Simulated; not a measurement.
# PBE/6-31G(d) (spherical functions) run of C3H6S3 (1,3,5-trithiane)

Aim: the electronic atomisation energy of C3H6S3 (1,3,5-trithiane) at PBE/6-31G* (spherical functions), from 4 runs. 

The calculation is run with an electronic-structure code.

44 further runs of the same task are left out: 44 set aside as unsound or not needed. Runs told in other sessions of the task aren't counted.

### Step 1. The structure to begin with

C3H6S3 has 12 atoms, charge 0, and is taken as a singlet. SMILES: `C1SCSCS1`. The shape is that of a PBE0-D4/def2-TZVP optimisation. This is one conformer, not always the lowest.

Bond lengths: C1–S2 1.799 Å, S2–C3 1.799 Å, C3–S4 1.799 Å, S4–C5 1.799 Å, C1–S6 1.799 Å, C5–S6 1.799 Å, C1–H7 1.090 Å, C1–H8 1.094 Å, C3–H9 1.094 Å, C3–H10 1.090 Å, C5–H11 1.090 Å, C5–H12 1.094 Å. Some angles: C1–S2–C3 98.7°, S2–C1–S6 116.3°, S2–C3–S4 116.3°, C3–S4–C5 98.7°, S4–C5–S6 116.3°, C1–S6–C5 98.7°, S2–C1–H7 106.4°, S2–C1–H8 109.7°, S6–C1–H7 106.4°, S6–C1–H8 109.7°.

### Step 2. A single-point energy at PBE/6-31G(d) (spherical functions)

The input, input.yaml:

```yaml
crystal:
  periodic: [false, false, false]
  atoms:
    - {symbol: C, position_ang: [-1.362140, -0.696780, 0.380560]}
    - {symbol: S, position_ang: [-0.934790, -0.946510, -1.349450]}
    - {symbol: C, position_ang: [0.801340, -0.480180, -1.270060]}
    - {symbol: S, position_ang: [1.146280, 1.238160, -0.862370]}
    - {symbol: C, position_ang: [0.496640, 1.254550, 0.815590]}
    - {symbol: S, position_ang: [-1.275890, 0.995650, 0.985620]}
    - {symbol: H, position_ang: [-2.401310, -1.008780, 0.488250]}
    - {symbol: H, position_ang: [-0.746540, -1.345630, 1.010120]}
    - {symbol: H, position_ang: [1.328610, -1.137870, -0.573110]}
    - {symbol: H, position_ang: [1.210010, -0.647210, -2.267000]}
    - {symbol: H, position_ang: [0.701390, 2.248450, 1.214380]}
    - {symbol: H, position_ang: [1.036410, 0.526140, 1.427480]}
basis:
  gaussian:
    orbitals: 6-31G_st_-spherical.json
hamiltonian:
  xc: {name: PBE}
accuracy: high
output: {orbitals: {seedname: orbitals}}
```

The basis set 6-31G* is read from a file made from the Basis Set Exchange's data (not shown).

Started as:

```console
$ dft run input.yaml --threads 1 --pin off --max-ram 3480MiB --events-out events.jsonl --progress --plain --runs-dir runs
```

The log of the run:

```text
Warning: RAYON_NUM_THREADS=1 ignored (pool sized by the plan → 1); use --threads N
Functional definition: PBE
  name "PBE"
  parameter kappa = 0.804
  parameter beta = 0.06672455060314922
  exchange = pbe_x(kappa = kappa, mu = beta*pi^2/3)
  correlation = pbe_c(beta = beta)
2641 factors; integrals over basis functions are off by at most 3.4e-9 eV
mean field evaluation 1: about -35687.1456 eV, gradient 5.6e1 eV
mean field evaluation 2: about -35673.0963 eV, gradient 9.1e1 eV
mean field evaluation 4: about -35694.7512 eV, gradient 1.6e0 eV
mean field evaluation 8: about -35694.7281 eV, gradient 1.3e-1 eV
mean field evaluation 16: about -35694.7281 eV, gradient 8.1e-6 eV
mean field -35694.72811183 eV, -1311.7570633542 hartree, gradient 5.0e-8 eV, S^2 0.000000; 0 other end points of the search recorded, 0 dependent functions left out
reference -35694.72811467 eV, -1311.7570634584 hartree; 36, 36 occupied and 72, 72 virtual orbitals, 2641 factors
Total energy: -35694.72811467 eV, -1311.7570634584 hartree
```

Run time: 15 s. Hardware: 1 thread of Arm Neoverse V2, shared host; peak memory 0.35 GiB.

### Step 3. The C atom, same level

The input, molecule.yaml:

```yaml
crystal:
  periodic: [false, false, false]
  atoms:
    - {symbol: C, position_ang: [0.000000, 0.000000, 0.000000]}
basis:
  gaussian:
    orbitals: 6-31G_st_-spherical.json
magnetization:
  spin_polarized: true
  initial_magnetization: 2
hamiltonian:
  xc: pbe
accuracy: high
```

The basis set 6-31G* is read from a file made from the Basis Set Exchange's data (not shown).

Run the same way, it converges to -37.78132 Eh (log not shown).

### Step 4. The H atom

The input, run.yaml:

```yaml
crystal:
  periodic: [false, false, false]
  atoms:
    - symbol: H
      position_ang: [0.000000, 0.000000, 0.000000]
basis:
  gaussian: {orbitals: "6-31G*"}
magnetization: {spin_polarized: true, initial_magnetization: 1}
hamiltonian: {xc: pbe}
accuracy: high
```

Run the same way, it converges to -0.49743 Eh (log not shown).

### Step 5. The S atom, same level

The input, in.yaml:

```yaml
crystal:
  periodic: [false, false, false]
  atoms:
    - symbol: S
      position_ang: [0.000000, 0.000000, 0.000000]
basis:
  gaussian:
    orbitals: 6-31G_st_-spherical.json
magnetization:
  spin_polarized: true
  initial_magnetization: 2
hamiltonian:
  xc: {name: PBE}
accuracy: high
```

The basis set 6-31G* is read from a file made from the Basis Set Exchange's data (not shown).

Run the same way, it converges to -397.90709 Eh (log not shown).

### Step 6. Outcome

Level: PBE/6-31G* (spherical functions).

| quantity | value |
| --- | --- |
| molecule: total energy | -1311.75706 Eh |
| molecule: HOMO energy | -5.28 eV |
| molecule: LUMO energy | -0.53 eV |
| molecule: HOMO–LUMO gap | 4.75 eV |
| C atom: total energy | -37.78132 Eh |
| C atom: ⟨S²⟩ | 2.001 |
| H atom: total energy | -0.49743 Eh |
| H atom: ⟨S²⟩ | 0.750 |
| S atom: total energy | -397.90709 Eh |
| S atom: ⟨S²⟩ | 2.002 |
| electronic atomisation energy | 46.456 eV |

In words: Taking the molecule apart into free atoms costs 46.46 eV (4482 kJ/mol), before zero-point energy and without spin-orbit coupling.
